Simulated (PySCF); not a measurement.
# C2H7NSi (SMILES C=C[SiH2]N): levels of theory compared

Aim: a comparison of 6 runs (HF/STO-3G, HF/3-21G, PBE0/3-21G, B3LYP/6-31G*, SVWN5/def2-SVP, MP2/6-31G) of C2H7NSi. Input form: a Python script.

The calculation is run with PySCF 2.14.0.

### 1 The molecule

C2H7NSi has 11 atoms, charge 0, and is taken as a singlet. SMILES: `C=C[SiH2]N`. Geometry: relaxed at PBE0-D4/def2-TZVP. This is one conformer, not always the lowest.

Bond lengths: C1–C2 1.330 Å, C2–Si3 1.865 Å, Si3–N4 1.715 Å, C1–H5 1.087 Å, C1–H6 1.087 Å, C2–H7 1.091 Å, Si3–H8 1.488 Å, Si3–H9 1.488 Å, N4–H10 1.006 Å, N4–H11 1.006 Å. Some angles: C1–C2–Si3 123.1°, C2–Si3–N4 114.9°, C1–C2–H7 118.1°, Si3–C2–H7 118.8°, C2–C1–H5 122.6°, C2–C1–H6 121.2°, C2–Si3–H8 108.4°, C2–Si3–H9 108.4°, N4–Si3–H8 107.9°, N4–Si3–H9 108.0°.

### 2 Energy and forces at HF/STO-3G (run 1)

Contents of calc.py:

```python
import pyscf.grad
from pyscf import gto

mol = gto.Mole()
mol.atom = '''
C   -0.676100   1.337000  -0.945000
C    0.089300   1.208600   0.135100
Si   0.596500  -0.444500   0.832600
N    0.002900  -1.803700  -0.028600
H   -0.967100   2.304600  -1.344700
H   -1.046800   0.465600  -1.479100
H    0.433000   2.116700   0.631600
H    0.099500  -0.536600   2.232600
H    2.083200  -0.516700   0.836000
H    0.404900  -2.086000  -0.906300
H   -0.953800  -2.102100   0.056300
'''
mol.basis = 'sto-3g'
mol.spin = 0
mol.verbose = 4
mol.max_memory = 1860
mol.build()

hf = mol.RHF()
hf.conv_tol = 1e-10
hf.kernel()
if not hf.converged:
    hf = hf.newton().run(hf.mo_coeff, hf.mo_occ)

etot = hf.e_tot
print(f'total energy: {etot:.8f} hartree')
grad = hf.Gradients().kernel()
hf.analyze()
```

Run with:

```
$ OMP_NUM_THREADS=1 python calc.py
```

Output:

```text
PySCF version 2.14.0

[... 80 lines left out ...]
Nuclear Repulsion Energy =             159.293227944905368
[... 8 lines left out ...]
MO #3   energy= -11.00583471732    occ= 2
[... 6 lines left out ...]
MO #10  energy= -0.966246188952379 occ= 2
[... 6 lines left out ...]
MO #17  energy= -0.423012464513741 occ= 2
[... 6 lines left out ...]
MO #24  energy= 0.565526791001348  occ= 0
[... 6 lines left out ...]
MO #31  energy= 1.02307510179438   occ= 0
[... 45 lines left out ...]
Dipole moment(X, Y, Z, Debye): -0.32114,  0.11955, -0.45069
```

Run time: 3.6 s. Hardware: 1 thread of Intel Xeon at 2.70GHz, shared host; peak memory 0.12 GiB.

### 3 Energy and gradient at HF/3-21G (run 2)

Contents of calc.py:

```python
import pyscf.grad
from pyscf import gto

molecule = gto.M(
    atom='''
C     -1.277644     2.526564    -1.785791
C      0.168753     2.283923     0.255302
Si     1.127222    -0.839983     1.573386
N      0.005480    -3.408499    -0.054046
H     -1.827554     4.355063    -2.541115
H     -1.978165     0.879856    -2.795094
H      0.818251     3.999983     1.193551
H      0.188028    -1.014027     4.219003
H      3.936677    -0.976421     1.579811
H      0.765150    -3.941969    -1.712659
H     -1.802421    -3.972393     0.106392
''',
    basis='3-21g',
    unit='bohr',
    verbose=3,
    max_memory=1860,
)

mf = molecule.RHF()
mf.conv_tol = 1e-10
mf.kernel()
if not mf.converged:
    mf = mf.newton().run(mf.mo_coeff, mf.mo_occ)

energy = mf.e_tot
print(f'total energy: {energy:.8f} hartree')
grad = mf.Gradients().kernel()
dip = mf.dip_moment()
pop, q = mf.mulliken_pop()
```

Run with:

```
$ OMP_NUM_THREADS=1 python calc.py
```

Output:

```text
converged SCF energy = -420.919199049736
total energy: -420.91919905 hartree
[... 8 lines left out ...]
Dipole moment(X, Y, Z, Debye): -0.99615,  0.10663, -1.40720
[... 66 lines left out ...]
charge of   10H =      0.32829
```

Run time: 3.6 s. Hardware: 1 thread of Intel Xeon at 2.70GHz, shared host; peak memory 0.13 GiB.

Runs 3 to 5 aren't shown in full; the table further down has their settings and results.

### 4 Energy and forces at MP2/6-31G (run 6)

Contents of mol.xyz:

```xyz
11

C     -0.676100     1.337000    -0.945000
C      0.089300     1.208600     0.135100
Si     0.596500    -0.444500     0.832600
N      0.002900    -1.803700    -0.028600
H     -0.967100     2.304600    -1.344700
H     -1.046800     0.465600    -1.479100
H      0.433000     2.116700     0.631600
H      0.099500    -0.536600     2.232600
H      2.083200    -0.516700     0.836000
H      0.404900    -2.086000    -0.906300
H     -0.953800    -2.102100     0.056300
```

Contents of run.py:

```python
# C=C[SiH2]N
import pyscf.grad
from pyscf import gto, scf, mp

mol = gto.M(
    atom='mol.xyz',
    max_memory=1860,
    verbose=3,
    basis='6-31g',
    spin=0,
)

myscf = scf.RHF(mol)
myscf.conv_tol = 1e-10
myscf.kernel()
if not myscf.converged:
    myscf = myscf.newton().run(myscf.mo_coeff, myscf.mo_occ)

pt = mp.MP2(myscf, frozen=8).run()
e_tot = pt.e_tot
print(f'total energy: {e_tot:.8f} hartree')
grad = pt.Gradients().kernel()
myscf.analyze()
```

Run with:

```
$ OMP_NUM_THREADS=1 python run.py
```

Output:

```text
converged SCF energy = -423.073748751403
[... 15 lines left out ...]
MO #4   energy= -11.2211712169572  occ= 2
[... 9 lines left out ...]
MO #14  energy= -0.626877308086306 occ= 2
[... 9 lines left out ...]
MO #24  energy= 0.252467769240979  occ= 0
[... 9 lines left out ...]
MO #34  energy= 0.535277607317397  occ= 0
[... 9 lines left out ...]
MO #44  energy= 1.16115823616068   occ= 0
[... 9 lines left out ...]
MO #54  energy= 1.59071047442456   occ= 0
[... 12 lines left out ...]
Dipole moment(X, Y, Z, Debye): -0.93802,  0.32896, -1.32121
```

It took 8.1 s on 1 thread of Intel Xeon at 2.70GHz, shared host; peak memory 0.2 GiB.

### 5 Overview of the runs

```csv
run,level,integration grid,frozen core orbitals,energy (Eh),dipole moment (D) of the reference,HOMO energy (eV),LUMO energy (eV),wall time
1,HF/STO-3G,–,–,-418.195306,0.57,-8.09,8.64,3.6 s
2,HF/3-21G,–,–,-420.919199,1.73,-10.14,4.31,3.6 s
3,PBE0/3-21G,5,–,-422.096118,1.64,-6.71,0.41,23 s
4,B3LYP/6-31G* (spherical functions),5,–,-424.660188,1.54,-6.75,0.13,44 s
5,SVWN5/def2-SVP,5,–,-422.095319,1.45,-5.79,-1.18,22 s
6,MP2/6-31G,–,8,-423.413223,1.65,-10.09,4.16,8.1 s
```

### 6 Results

| quantity | value |
| --- | --- |
| run 6: total energy | -423.41322 Eh |
| run 6: dipole moment (Hartree–Fock density) | 1.65 D |
| run 6: HOMO energy (Hartree–Fock orbitals) | -10.09 eV |
| run 6: LUMO energy (Hartree–Fock orbitals) | 4.16 eV |
| run 6: HOMO–LUMO gap (Hartree–Fock orbitals) | 14.25 eV |
| run 6: correlation energy (8 core orbitals frozen) | -339.5 mEh |
| run 6: largest force on an atom | 1.650 eV/Å |

In words: Over runs 1, 2, 3, 4, 5 the dipole moment (its size) runs from 0.57 D (HF/STO-3G) to 1.73 D (HF/3-21G). Over runs 1, 2, 3, 4, 5 the HOMO–LUMO gap runs from 4.60 eV (SVWN5/def2-SVP) to 16.72 eV (HF/STO-3G). The two ends differ in method and basis. Totals of different functionals can't be ranked against each other. In run 1 the basis is minimal, so the values are rough. All runs together took 1.7 min, the longest 44 s.
